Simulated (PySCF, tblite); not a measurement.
# CH₅NOZn, a complex of two parts: infrared bands, interaction energy, NMR shifts and spin-spin couplings, part 2 of 4

tblite 0.8.0 and PySCF 2.14.0. Atoms count from 0, parts from 1. The steps go on from the part before.

### Step 6. NMR shieldings: PBE0/pcSseg-1

What the job is given:

```
{"job": {"kind": "nmr", "xc": "PBE0", "basis": "pcSseg-1"}, "charge": 0, "multiplicity": 1, "parts": [{"atoms": "0-2", "charge": 0, "multiplicity": 1}, {"atoms": "3-8", "charge": 0, "multiplicity": 1}]}
Zn     0.086121    -0.150219     0.206863
H      1.492123     0.046422     0.854665
H     -1.243300     0.358890    -0.526581
N     -2.402834    -2.093646    -0.670927
C     -1.425141    -2.766982    -0.072836
O     -0.383304    -2.268558     0.349092
H     -2.263506    -1.080065    -0.779255
H     -3.240406    -2.554670    -0.996641
H     -1.602113    -3.858717     0.033552
```

With the program's defaults for keys left out, this is: GIAO PBE0/pcSseg-1 NMR shielding, non-relativistic, gas phase.

Standard output:

```text
coarse grid: 35280 points
cycle   1  E = -1949.6684450688  dE =  4.165e-02  |g| = 1.144e+00  |ddm| = 2.631e+00
cycle   2  E = -1949.1935816743  dE =  4.749e-01  |g| = 2.195e+00  |ddm| = 1.689e+00
cycle   3  E = -1949.8116399942  dE = -6.181e-01  |g| = 2.445e-01  |ddm| = 1.298e+00
cycle   4  E = -1949.8198593746  dE = -8.219e-03  |g| = 1.474e-01  |ddm| = 2.218e-01
cycle   5  E = -1949.8227830233  dE = -2.924e-03  |g| = 2.060e-02  |ddm| = 7.692e-02
cycle   6  E = -1949.8228443917  dE = -6.137e-05  |g| = 6.518e-03  |ddm| = 1.288e-02
cycle   7  E = -1949.8228516073  dE = -7.216e-06  |g| = 1.703e-03  |ddm| = 4.621e-03
final grid: 73312 points
cycle   8  E = -1949.8228431646  dE =  5.480e-07  |g| = 2.762e-03  |ddm| = 2.382e-03
cycle   9  E = -1949.8228412360  dE =  1.929e-06  |g| = 5.022e-03  |ddm| = 3.473e-03
cycle  10  E = -1949.8228441781  dE = -2.942e-06  |g| = 4.539e-04  |ddm| = 2.152e-03
cycle  11  E = -1949.8228442147  dE = -3.657e-08  |g| = 6.452e-05  |ddm| = 2.389e-04
cycle  12  E = -1949.8228442154  dE = -6.939e-10  |g| = 1.386e-05  |ddm| = 4.480e-05
converged SCF energy = -1949.8228442154

GIAO shielding tensors (ppm)
atom      isotropic    diamagn.    paramagn.     s11        s22        s33       span
  0 Zn    1699.723    2521.557    -821.834   1382.447   1470.756   2245.966    863.518
  1 H       27.000      28.441      -1.441     20.714     20.997     39.289     18.575
  2 H       26.808      31.432      -4.623     19.524     23.875     37.025     17.501
  3 N      127.221     326.316    -199.095      7.529    177.133    197.000    189.471
  4 C       14.942     242.202    -227.260    -70.421     17.274     97.972    168.393
  5 O      -19.457     403.911    -423.368   -260.487   -141.565    343.681    604.168
  6 H       22.251      33.221     -10.971     12.316     23.398     31.037     18.721
  7 H       26.170      27.353      -1.183     23.730     23.849     30.930      7.200
  8 H       23.369      23.914      -0.545     19.766     23.734     26.608      6.842

== part 1 alone, relaxed ==
coarse grid: 12384 points
cycle   1  E = -1780.0558944935  dE = -4.961e-01  |g| = 9.172e-01  |ddm| = 1.573e+00
cycle   2  E = -1779.9440337946  dE =  1.119e-01  |g| = 1.628e+00  |ddm| = 7.857e-01
cycle   3  E = -1780.1128922659  dE = -1.689e-01  |g| = 2.256e-02  |ddm| = 4.337e-01
cycle   4  E = -1780.1130387338  dE = -1.465e-04  |g| = 1.843e-02  |ddm| = 5.205e-02
cycle   5  E = -1780.1130761554  dE = -3.742e-05  |g| = 3.940e-04  |ddm| = 1.168e-02
cycle   6  E = -1780.1130762161  dE = -6.065e-08  |g| = 3.697e-05  |ddm| = 9.676e-04
final grid: 23784 points
cycle   7  E = -1780.1130619738  dE = -6.469e-10  |g| = 2.847e-05  |ddm| = 1.097e-04
converged SCF energy = -1780.1130619738

GIAO shielding tensors (ppm)
atom      isotropic    diamagn.    paramagn.     s11        s22        s33       span
  0 Zn    1673.714    2518.460    -844.746   1250.459   1250.460   2520.221   1269.762
  1 H       26.957      27.323      -0.366     20.447     20.447     39.976     19.529
  2 H       26.957      27.323      -0.366     20.447     20.447     39.976     19.529

== part 2 alone, relaxed ==
coarse grid: 5096 points
cycle   1  E = -169.5390680170  dE =  4.694e-01  |g| = 7.949e-01  |ddm| = 2.045e+00
cycle   2  E = -169.0113796977  dE =  5.277e-01  |g| = 1.788e+00  |ddm| = 2.183e+00
cycle   3  E = -169.6612258229  dE = -6.498e-01  |g| = 1.555e-01  |ddm| = 1.727e+00
cycle   4  E = -169.6647257399  dE = -3.500e-03  |g| = 9.150e-02  |ddm| = 1.412e-01
cycle   5  E = -169.6663360394  dE = -1.610e-03  |g| = 1.225e-02  |ddm| = 5.069e-02
cycle   6  E = -169.6663668491  dE = -3.081e-05  |g| = 4.319e-03  |ddm| = 9.722e-03
cycle   7  E = -169.6663709764  dE = -4.127e-06  |g| = 8.595e-04  |ddm| = 3.964e-03
final grid: 49528 points
cycle   8  E = -169.6903961142  dE =  3.811e-06  |g| = 1.188e-02  |ddm| = 1.355e-02
cycle   9  E = -169.6903135306  dE =  8.258e-05  |g| = 2.407e-02  |ddm| = 2.060e-02
cycle  10  E = -169.6904220103  dE = -1.085e-04  |g| = 1.112e-03  |ddm| = 1.505e-02
cycle  11  E = -169.6904222544  dE = -2.441e-07  |g| = 1.477e-04  |ddm| = 8.374e-04
cycle  12  E = -169.6904222584  dE = -4.004e-09  |g| = 8.583e-05  |ddm| = 1.459e-04
cycle  13  E = -169.6904222599  dE = -1.495e-09  |g| = 1.613e-05  |ddm| = 5.054e-05
cycle  14  E = -169.6904222599  dE = -5.679e-11  |g| = 1.840e-06  |ddm| = 1.671e-05
converged SCF energy = -169.6904222599

GIAO shielding tensors (ppm)
atom      isotropic    diamagn.    paramagn.     s11        s22        s33       span
  0 N      147.656     323.203    -175.547     46.041    155.647    241.279    195.238
  1 C       25.556     245.644    -220.088    -75.624     55.653     96.639    172.263
  2 O     -101.857     398.337    -500.195   -399.353   -219.131    312.912    712.266
  3 H       26.909      31.343      -4.435     22.946     23.655     34.124     11.178
  4 H       26.891      31.502      -4.610     23.727     24.536     32.410      8.683
  5 H       23.377      27.543      -4.166     20.151     23.348     26.632      6.481
```

Run time: 11 s. Hardware: 1 thread of Intel Xeon 6975P-C, shared host; peak memory 0.58 GiB.

Shifts follow as δ = σ(reference) − σ, with reference shieldings (ppm) from runs at the same level and on the same kind of geometry: ¹H TMS 31.27, ¹³C TMS 184.4, ¹⁵N NH3 265.7, ¹⁷O H2O 334.6. The references are single molecules in the gas phase, so shifts against H2O, NH3, PH3, H3PO4 or CFCl3 are not on the usual liquid scales and can be off by tens of ppm.

| atoms | environment | σ (ppm) | δ (ppm) |
| --- | --- | --- | --- |
| C4 | carbon bonded to N, O, H | 14.9 | 169.5 |
| H6 | hydrogen on a nitrogen bonded to C | 22.25 | 9.02 |
| H8 | hydrogen on a carbon bonded to N, O | 23.37 | 7.90 |
| H7 | hydrogen on a nitrogen bonded to C | 26.17 | 5.10 |
| H2 |  | 26.81 | 4.46 |
| H1 |  | 27.00 | 4.27 |
| Zn0 |  | 1700 | – |
| N3 | nitrogen bonded to C, 2 H | 127.2 | 138.5 |
| O5 |  | -19.5 | 354.0 |

The run also stored atomic charges by several schemes (e):

| atoms | Mulliken | IAO | Hirshfeld | ESP fit |
| --- | --- | --- | --- | --- |
| Zn0 | 0.56 | 1.10 | 0.30 | 0.69 |
| N3 | -0.37 | -0.47 | -0.14 | -0.86 |
| C4 | 0.41 | 0.33 | 0.16 | 0.63 |
| O5 | -0.50 | -0.58 | -0.23 | -0.52 |

Mayer bond orders: N3–C4 1.34, C4–O5 1.70.

What binding changes (parts relaxed alone, same level, their own basis):

| atom | σ alone (ppm) | σ in the cluster | shift on binding (ppm) |
| --- | --- | --- | --- |
| O5 | -101.86 | -19.46 | -82.40 |
| Zn0 | 1673.71 | 1699.72 | -26.01 |
| N3 | 147.66 | 127.22 | +20.44 |
| C4 | 25.56 | 14.94 | +10.61 |
| H8 | 23.38 | 23.37 | +0.01 |
| H6 | 26.91 | 22.25 | +4.66 |
| H7 | 26.89 | 26.17 | +0.72 |
| H2 | 26.96 | 26.81 | +0.15 |
| H1 | 26.96 | 27.00 | -0.04 |

### Step 7. J couplings: B3LYP/pcSseg-1+pcJ-1

What the job is given:

```
{"job": {"kind": "j", "xc": "B3LYP", "basis": "pcJ-1"}, "charge": 0, "multiplicity": 1, "parts": [{"atoms": "0-2", "charge": 0, "multiplicity": 1}, {"atoms": "3-8", "charge": 0, "multiplicity": 1}]}
Zn     0.086121    -0.150219     0.206863
H      1.492123     0.046422     0.854665
H     -1.243300     0.358890    -0.526581
N     -2.402834    -2.093646    -0.670927
C     -1.425141    -2.766982    -0.072836
O     -0.383304    -2.268558     0.349092
H     -2.263506    -1.080065    -0.779255
H     -3.240406    -2.554670    -0.996641
H     -1.602113    -3.858717     0.033552
```

Method: B3LYP/pcJ-1 Zn:pcSseg-1 indirect spin-spin coupling, non-relativistic, gas phase.

Standard output:

```text
coarse grid: 35280 points
cycle   1  E = -1950.1733792502  dE =  3.745e-02  |g| = 1.253e+00  |ddm| = 2.486e+00
cycle   2  E = -1949.5060325599  dE =  6.673e-01  |g| = 2.549e+00  |ddm| = 1.940e+00
cycle   3  E = -1950.3323997390  dE = -8.264e-01  |g| = 3.354e-01  |ddm| = 1.560e+00
cycle   4  E = -1950.3487508141  dE = -1.635e-02  |g| = 1.764e-01  |ddm| = 2.855e-01
cycle   5  E = -1950.3528544347  dE = -4.104e-03  |g| = 2.551e-02  |ddm| = 8.776e-02
cycle   6  E = -1950.3529526712  dE = -9.824e-05  |g| = 9.047e-03  |ddm| = 1.687e-02
cycle   7  E = -1950.3529655183  dE = -1.285e-05  |g| = 2.369e-03  |ddm| = 6.174e-03
cycle   8  E = -1950.3529664525  dE = -9.342e-07  |g| = 5.626e-04  |ddm| = 1.616e-03
final grid: 73312 points
cycle   9  E = -1950.3529393491  dE =  1.599e-08  |g| = 6.769e-04  |ddm| = 8.988e-04
cycle  10  E = -1950.3529392672  dE =  8.185e-08  |g| = 9.697e-04  |ddm| = 8.945e-04
cycle  11  E = -1950.3529394390  dE = -1.717e-07  |g| = 2.089e-04  |ddm| = 5.280e-04
cycle  12  E = -1950.3529394465  dE = -7.513e-09  |g| = 2.482e-05  |ddm| = 1.412e-04
cycle  13  E = -1950.3529394466  dE = -1.146e-10  |g| = 4.029e-06  |ddm| = 1.557e-05
converged SCF energy = -1950.3529394466

Indirect spin-spin couplings (Hz)
  i      j    bonds     total        FC       PSO       DSO        SD
  1 H    2 H    2     68.559    71.783     5.048    -8.363     0.091
  1 H    3 N   99     -3.004    -3.140    -0.127     0.247     0.016
  1 H    4 C   99      1.697     1.869     0.464    -0.631    -0.005
  1 H    5 O   99    -17.892   -18.113     0.097     0.149    -0.025
  1 H    6 H   99     -1.323    -0.012     1.740    -3.073     0.022
  1 H    7 H   99     -0.547     0.049     1.579    -2.184     0.009
  1 H    8 H   99     -0.502    -0.092     1.306    -1.716     0.000
  2 H    3 N   99     -7.544    -7.506     0.145    -0.172    -0.012
  2 H    4 C   99     -1.354    -1.107    -0.217     0.017    -0.047
  2 H    5 O   99     -5.559    -5.716     0.037     0.105     0.016
  2 H    6 H   99      0.272    -1.180    -4.549     6.102    -0.101
  2 H    7 H   99      1.294     1.065     0.916    -0.656    -0.030
  2 H    8 H   99      3.144     3.271     1.298    -1.422    -0.002
  3 N    4 C    1    -17.767   -21.877     4.400    -0.102    -0.188
  3 N    5 O    2     -2.334    -0.015    -3.341    -0.016     1.037
  3 N    6 H    1    -96.793   -94.740    -1.467    -0.368    -0.218
  3 N    7 H    1    -97.932   -94.984    -2.306    -0.304    -0.339
  3 N    8 H    2    -13.605   -14.152     0.407     0.150    -0.009
  4 C    5 O    1     28.364    16.119    13.163    -0.123    -0.794
  4 C    6 H    2     -3.183    -1.618    -0.972    -0.404    -0.189
  4 C    7 H    2      5.673     7.259    -0.858    -0.616    -0.111
  4 C    8 H    1    198.249   197.413    -0.679     1.166     0.349
  5 O    6 H    3     -0.080    -1.278     0.959    -0.012     0.250
  5 O    7 H    3      0.212    -1.431     1.069     0.414     0.160
  5 O    8 H    2    -11.579   -13.012     1.267     0.269    -0.102
  6 H    7 H    2      7.862     7.356     6.318    -5.649    -0.164
  6 H    8 H    3     14.104    14.278     3.519    -3.703     0.011
  7 H    8 H    3      2.425     2.624     0.172    -0.497     0.125

== part 1 alone, relaxed ==
coarse grid: 12384 points
cycle   1  E = -1780.3594071272  dE = -4.789e-01  |g| = 1.015e+00  |ddm| = 1.518e+00
cycle   2  E = -1780.2000287343  dE =  1.594e-01  |g| = 1.896e+00  |ddm| = 9.095e-01
cycle   3  E = -1780.4303712305  dE = -2.303e-01  |g| = 3.327e-02  |ddm| = 5.164e-01
cycle   4  E = -1780.4306679795  dE = -2.967e-04  |g| = 2.398e-02  |ddm| = 6.912e-02
cycle   5  E = -1780.4307347423  dE = -6.676e-05  |g| = 4.821e-04  |ddm| = 1.599e-02
cycle   6  E = -1780.4307348037  dE = -6.135e-08  |g| = 8.438e-05  |ddm| = 7.501e-04
final grid: 23784 points
cycle   7  E = -1780.4307169526  dE =  1.137e-10  |g| = 1.566e-04  |ddm| = 1.172e-04
cycle   8  E = -1780.4307169479  dE =  4.774e-09  |g| = 3.171e-04  |ddm| = 1.141e-04
cycle   9  E = -1780.4307169542  dE = -6.292e-09  |g| = 3.795e-06  |ddm| = 8.134e-05
cycle  10  E = -1780.4307169542  dE = -1.273e-11  |g| = 9.033e-07  |ddm| = 5.083e-06
converged SCF energy = -1780.4307169542

Indirect spin-spin couplings (Hz)
  i      j    bonds     total        FC       PSO       DSO        SD
  1 H    2 H    2    123.921   127.607     6.293   -10.170     0.192

== part 2 alone, relaxed ==
coarse grid: 5096 points
cycle   1  E = -169.7345761025  dE =  4.577e-01  |g| = 8.580e-01  |ddm| = 1.898e+00
cycle   2  E = -168.9564819561  dE =  7.781e-01  |g| = 2.102e+00  |ddm| = 2.669e+00
cycle   3  E = -169.8673331443  dE = -9.109e-01  |g| = 2.118e-01  |ddm| = 2.253e+00
cycle   4  E = -169.8732827405  dE = -5.950e-03  |g| = 1.373e-01  |ddm| = 1.965e-01
cycle   5  E = -169.8768099231  dE = -3.527e-03  |g| = 1.662e-02  |ddm| = 7.028e-02
cycle   6  E = -169.8768619587  dE = -5.204e-05  |g| = 6.336e-03  |ddm| = 1.243e-02
cycle   7  E = -169.8768710592  dE = -9.101e-06  |g| = 1.103e-03  |ddm| = 5.591e-03
final grid: 49528 points
cycle   8  E = -169.9064015840  dE = -5.951e-05  |g| = 7.463e-03  |ddm| = 1.147e-02
cycle   9  E = -169.9063685105  dE =  3.307e-05  |g| = 1.515e-02  |ddm| = 1.210e-02
cycle  10  E = -169.9064110120  dE = -4.250e-05  |g| = 1.549e-03  |ddm| = 9.465e-03
cycle  11  E = -169.9064114272  dE = -4.152e-07  |g| = 4.247e-04  |ddm| = 1.294e-03
cycle  12  E = -169.9064114555  dE = -2.833e-08  |g| = 1.312e-04  |ddm| = 2.480e-04
cycle  13  E = -169.9064114592  dE = -3.698e-09  |g| = 1.424e-05  |ddm| = 8.111e-05
cycle  14  E = -169.9064114592  dE = -4.303e-11  |g| = 1.936e-06  |ddm| = 1.457e-05
converged SCF energy = -169.9064114592

Indirect spin-spin couplings (Hz)
  i      j    bonds     total        FC       PSO       DSO        SD
  0 N    1 C    1    -15.962   -19.373     3.476    -0.089     0.023
  0 N    2 O    2     -0.022     1.829    -2.908    -0.029     1.086
  0 N    3 H    1    -94.157   -91.342    -2.244    -0.277    -0.294
  0 N    4 H    1    -96.104   -93.046    -2.448    -0.264    -0.346
  0 N    5 H    2    -22.664   -23.123     0.314     0.151    -0.007
  1 C    2 O    1     26.692    15.224    13.559    -0.060    -2.032
  1 C    3 H    2     -1.765    -0.397    -0.561    -0.644    -0.163
  1 C    4 H    2      6.096     7.341    -0.517    -0.666    -0.061
  1 C    5 H    1    193.370   192.550    -0.501     1.073     0.248
  2 O    3 H    3      1.514    -0.666     1.612     0.146     0.423
  2 O    4 H    3     -0.814    -2.380     0.930     0.491     0.145
  2 O    5 H    2     -7.144    -8.815     1.385     0.430    -0.144
  3 H    4 H    2      7.267     6.651     6.765    -6.116    -0.032
  3 H    5 H    3     15.215    15.561     3.774    -4.102    -0.018
  4 H    5 H    3      0.857     1.050     0.164    -0.509     0.152
```

Wall time 25 s (1 thread of Intel Xeon 6975P-C, shared host); peak memory 0.79 GiB.

A choice of the couplings up to four bonds, sorted by the number of bonds; isotopes 13C, 1H, 15N, 17O:

| pair | bonds | J (Hz) | Fermi contact (Hz) | dihedral (°) |
| --- | --- | --- | --- | --- |
| C4–H8 | 1 | 198.2 | 197.4 | – |
| N3–H7 | 1 | -97.9 | -95.0 | – |
| N3–H6 | 1 | -96.8 | -94.7 | – |
| C4–O5 | 1 | 28.4 | 16.1 | – |
| N3–C4 | 1 | -17.8 | -21.9 | – |
| H1–H2 | 2 | 68.6 | 71.8 | – |
| N3–H8 | 2 | -13.6 | -14.2 | – |
| O5–H8 | 2 | -11.6 | -13.0 | – |
| H6–H7 | 2 | 7.9 | 7.4 | – |
| C4–H7 | 2 | 5.7 | 7.3 | – |
| C4–H6 | 2 | -3.2 | -1.6 | – |
| N3–O5 | 2 | -2.3 | 0.0 | – |
| H6–H8 | 3 | 14.1 | 14.3 | 180 |
| H7–H8 | 3 | 2.4 | 2.6 | 0 |

The response was solved for the nuclei of C, H, N, O alone, so couplings that need other nuclei can be missing.

Quadrupole couplings from the field gradients of the same density:

| atom | isotope | eQq/h (MHz) | η |
| --- | --- | --- | --- |
| Zn0 | 67Zn | -89.8 | 0.58 |
| O5 | 17O | 8.386 | 0.36 |
| N3 | 14N | -3.634 | 0.28 |

Against the parts alone, each relaxed by itself:

| pair | alone (Hz) | in the cluster | change (Hz) |
| --- | --- | --- | --- |
| H1–H2 | 123.9 | 68.6 | -55.4 |
| N3–H8 | -22.7 | -13.6 | +9.1 |
| C4–H8 | 193.4 | 198.2 | +4.9 |
| O5–H8 | -7.1 | -11.6 | -4.4 |
| N3–H6 | -94.2 | -96.8 | -2.6 |
| N3–O5 | 0.0 | -2.3 | -2.3 |

### Step 8. Infrared spectrum: PBE0-D3(BJ)/def2-SVP

What the job is given:

```
{"job": {"kind": "irdft", "xc": "PBE0", "basis": "def2-SVP", "disp": "d3bj", "grid": 2}, "charge": 0, "multiplicity": 1, "parts": [{"atoms": "0-2", "charge": 0, "multiplicity": 1}, {"atoms": "3-8", "charge": 0, "multiplicity": 1}]}
Zn     0.086121    -0.150219     0.206863
H      1.492123     0.046422     0.854665
H     -1.243300     0.358890    -0.526581
N     -2.402834    -2.093646    -0.670927
C     -1.425141    -2.766982    -0.072836
O     -0.383304    -2.268558     0.349092
H     -2.263506    -1.080065    -0.779255
H     -3.240406    -2.554670    -0.996641
H     -1.602113    -3.858717     0.033552
```

With the program's defaults for keys left out, this is: PBE0-D3(BJ)/def2-SVP harmonic vibrations by differences of gradients, gas phase.

Standard output:

```text
coarse grid: 35280 points
cycle   1  E = -1949.5350245225  dE =  5.405e-02  |g| = 7.837e-01  |ddm| = 2.931e+00
cycle   2  E = -1949.1393683043  dE =  3.957e-01  |g| = 1.612e+00  |ddm| = 2.034e+00
cycle   3  E = -1949.6470028927  dE = -5.076e-01  |g| = 1.982e-01  |ddm| = 1.555e+00
cycle   4  E = -1949.6535448404  dE = -6.542e-03  |g| = 8.180e-02  |ddm| = 1.937e-01
cycle   5  E = -1949.6546980099  dE = -1.153e-03  |g| = 8.941e-03  |ddm| = 5.712e-02
cycle   6  E = -1949.6547149541  dE = -1.694e-05  |g| = 2.745e-03  |ddm| = 9.847e-03
cycle   7  E = -1949.6547167588  dE = -1.805e-06  |g| = 4.917e-04  |ddm| = 3.030e-03
final grid: 73312 points
cycle   8  E = -1949.6547063311  dE =  3.802e-08  |g| = 7.200e-04  |ddm| = 9.632e-04
cycle   9  E = -1949.6547061495  dE =  1.816e-07  |g| = 1.238e-03  |ddm| = 1.337e-03
cycle  10  E = -1949.6547064178  dE = -2.683e-07  |g| = 1.494e-04  |ddm| = 9.362e-04
cycle  11  E = -1949.6547064223  dE = -4.492e-09  |g| = 1.995e-05  |ddm| = 1.249e-04
cycle  12  E = -1949.6547064224  dE = -8.549e-11  |g| = 3.305e-06  |ddm| = 1.514e-05
converged SCF energy = -1949.6547064224

mode    cm-1     km/mol
  1     122.6      1.99
  2     167.1      0.88
  3     182.1     25.86
  4     250.8     72.74
  5     445.5     40.19
  6     491.7     61.25
  7     585.0    278.44
  8     613.1     18.92
  9     760.7    359.18
 10     840.4     93.50
 11    1070.7      1.43
 12    1096.2      3.85
 13    1367.6     60.64
 14    1422.2     37.70
 15    1564.3     80.51
 16    1661.8    153.76
 17    1812.4    659.99
 18    1826.2    122.91
 19    3043.8     90.65
 20    3378.6    303.00
 21    3722.9    146.17
```

Wall time 3.3 min (1 thread of Intel Xeon 6975P-C, shared host); peak memory 0.52 GiB.

The strongest bands and the atoms that carry them:

| cm⁻¹ | km/mol | atoms |
| --- | --- | --- |
| 585 | 278.4 | H2 46 %, H1 42 % |
| 761 | 359.2 | H2 85 %, H1 12 % |
| 1662 | 153.8 | H2 93 % |
| 1812 | 660.0 | H1 59 %, C4 26 % |
| 3379 | 303.0 | H6 89 % |
| 3723 | 146.2 | H7 88 % |

Strongest bands of the parts alone (cm⁻¹, km/mol): part 1: 633 (211), 634 (211), 1850 (335); part 2: 280 (221), 1893 (390), 2951 (112).

On forming the cluster at 298.15 K and 1 atm (harmonic, kcal/mol): zero-point energy +1.85, all enthalpy terms beyond the electronic energy +1.23, −TΔS +9.14.

(Part 2 of 4 ends here.)
